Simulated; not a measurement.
# Hf3Si2: what a guessed cell relaxes into, part 4 of 4

Aim: relax a trial structure of Hf3Si2 and see where it ends.

DFT PBE, scalar-relativistic, plane waves, PAW. Earlier steps stand in the parts before.

### Step 5. Variant: ecutwfc 29.4 Ry, xc_grid 3, occupations.method fermi_dirac, occupations.width 0.025

input.yaml

```yaml
crystal:
  lattice:
    - [5.4138410599, 0.0, 0.0]
    - [0.0, 5.4138410599, 0.0]
    - [0.0, 0.0, 4.4740263599]
  atoms:
    - { symbol: Hf, position: [0.0, 0.5, 0.0] }
    - { symbol: Hf, position: [0.5, 0.0, 0.0] }
    - { symbol: Hf, position: [0.0, 0.0, 0.0] }
    - { symbol: Si, position: [0.5, 0.5, 0.5] }
    - { symbol: Si, position: [0.5, 0.5, 0.0] }
basis:
  ecutwfc: "29.4 Ry"
  xc_grid: 3
kpoints:
  mp_grid: { grid: [8, 8, 8] }
hamiltonian:
  xc: pbe
scf:
  occupations: { method: fermi_dirac, width: 0.025 }
output:
  forces: true
  eigenvalues: true
  stress: true
```

The run is started by

```
$ dft run input.yaml --threads 1 --pin off --max-ram 2560MiB --backend cpu --events-out ev --progress --plain --runs-dir out
```

The program printed, shortened:

```text
Warning: basis.ecutwfc = 400.00737781602356 eV is below the records' recommended 420 eV, and the density's cutoff is lower with it unless basis.ecutrho_ratio is high enough to keep the records' density cutoff: compare with a run at a higher cutoff
Warning: RAYON_NUM_THREADS=1 ignored (pool sized by the plan → 1); use --threads N
[...]
Pseudopotentials: kind: paw
Pseudopotential: Hf, paw, valence charge 26, recommended cutoff 420 eV (normal), Hf.paw
Pseudopotential: Si, paw, valence charge 4, recommended cutoff 420 eV (normal), Si.paw
Functional definition: PBE
[...]
Entropy (-TS):   -0.011648 eV (-2.330 meV/atom)
Fermi energy:    11.552945 eV
[...]
--- Forces (eV/Å), atoms counted from 1 ---
  atom   1  Hf     0.00000000     0.00000000     0.00000000
  atom   2  Hf    -0.00000000     0.00000000     0.00000000
  atom   3  Hf    -0.00000000    -0.00000000     0.00000000
  atom   4  Si     0.00000000    -0.00000000     0.00000000
  atom   5  Si     0.00000000     0.00000000     0.00000000
[...]
--- Stress (GPa, compression-positive) ---
        0.027952       0.000000       0.000000
        0.000000       0.027952       0.000000
        0.000000       0.000000       0.051133
  P = ⅓ Tr σ = 0.0357 GPa (0.357 kbar)
--- Band table (eV; the first three rows and the last of 75) ---
[...]
```

Wall time 24 s (1 thread of Arm Neoverse V2, shared host); peak memory 0.6 GiB.

| run | ending | energy change | pressure (GPa) | gap (eV) | force (eV/Å) | cycles | time |
| --- | --- | --- | --- | --- | --- | --- | --- |
| step 4 | converged | 0 | 0.0 | 0.00 | 0.00 | - | 2.6 min |
| variant | converged | +0.5 meV/atom (σ→0) | 0.0 | 0.00 | 0.00 | 10 | 24 s |

Changing the cutoff, numerical grids and smearing leaves the energy as it was (+0.5 meV/atom).

### Step 6. Results

This closing draws on all 4 parts. Changes of volume or cell count from the first structure of part 1.

```
                              quantity                                                                      value
symmetry at the end (tolerance 0.05 Å)                                               space group P4/mmm (No. 123)
                     conventional cell  a = 5.414 Å, b = 5.414 Å, c = 4.474 Å, α = 90.00°, β = 90.00°, γ = 90.00°
                                volume                                                              26.23 Å³/atom
              energy over the elements                                                              +1.22 eV/atom
                       gap on the mesh                                                               none (metal)
```

The symmetry goes from space group Pmmm (No. 47) to space group P4/mmm (No. 123), and the volume per atom grows by 10.1 % from the first guess. The formation energy is positive, so the separate elements lie lower. No finished test with a distortion of lower symmetry is shown, so the end may be a saddle point. The runs treat Hf without spin-orbit coupling.
